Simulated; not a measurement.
# LiYTl2Cl6: the cost of one run

Method: DFT PBE, scalar-relativistic, plane waves, PAW.

## 1. The starting structure

The structure is cubic, space group Fm-3m (No. 225). The conventional cell has a = 10.380 Å, b = 10.380 Å, c = 10.380 Å, α = 90.00°, β = 90.00°, γ = 90.00°. Around Li (site symmetry m-3m) lie 6 Cl at 2.56 Å. Y (site symmetry m-3m) is surrounded by 6 Cl at 2.63 Å. Around Tl (site symmetry -43m) lie 12 Cl at 3.67 Å. Around Cl (site symmetry 4mm) lie 1 Li at 2.56 Å and 1 Y at 2.63 Å and 4 Tl at 3.67 Å.

Coordinates:

```xyz
10
Lattice="0.0000 5.1901 5.1901 5.1901 0.0000 5.1901 5.1901 5.1901 0.0000" Properties=species:S:1:pos:R:3 pbc="T T T"
Li    5.1901    5.1901    5.1901
Y     0.0000    0.0000    0.0000
Tl    2.5950    2.5950    2.5950
Tl    7.7851    7.7851    7.7851
Cl    5.1901    7.7526    5.1901
Cl    5.1901    5.1901    7.7526
Cl    2.6276    5.1901    5.1901
Cl    5.1901    2.6276    5.1901
Cl    5.1901    5.1901    2.6276
Cl    7.7526    5.1901    5.1901
```

The structure comes from the Materials Project (structure only).

(A quick probe on a coarse mesh, which set the mesh and smearing, is not shown.)

## 3. The relaxation

Input file input.yaml:

```yaml
crystal:
  lattice:
    - [0.0, 5.190080695, 5.190080695]
    - [5.190080695, 0.0, 5.190080695]
    - [5.190080695, 5.190080695, 0.0]
  atoms:
    - { symbol: Li, position: [0.5, 0.5, 0.5] }
    - { symbol: "Y", position: [0.0, 0.0, 0.0] }
    - { symbol: Tl, position: [0.25, 0.25, 0.25] }
    - { symbol: Tl, position: [0.75, 0.75, 0.75] }
    - { symbol: Cl, position: [0.74686526, 0.25313474, 0.74686526] }
    - { symbol: Cl, position: [0.74686526, 0.74686526, 0.25313474] }
    - { symbol: Cl, position: [0.74686526, 0.25313474, 0.25313474] }
    - { symbol: Cl, position: [0.25313474, 0.74686526, 0.25313474] }
    - { symbol: Cl, position: [0.25313474, 0.25313474, 0.74686526] }
    - { symbol: Cl, position: [0.25313474, 0.74686526, 0.74686526] }
basis:
  ecutwfc: 420
kpoints:
  mp_grid: { grid: [4, 4, 4] }
hamiltonian:
  xc: pbe
scf:
  occupations: { method: gaussian, width: 0.02 }
output:
  forces: true
  stress: true
  eigenvalues: true
relax:
  adjacent_minimum: "off"
  f_tol: 0.005
  max_steps: 80
  cell: { stress_tol: 0.05 }
```

Launch:

```
$ dft run input.yaml --threads 2 --pin off --max-ram 5120MiB --backend cpu --events-out ev --progress --plain --runs-dir out
```

Q: Estimate wall time and peak memory on 2 threads of Intel Xeon Platinum 8259CL at 2.50GHz (Skylake/Cascade Lake), shared host.

About 19 s, with a peak of 0.69 GiB.
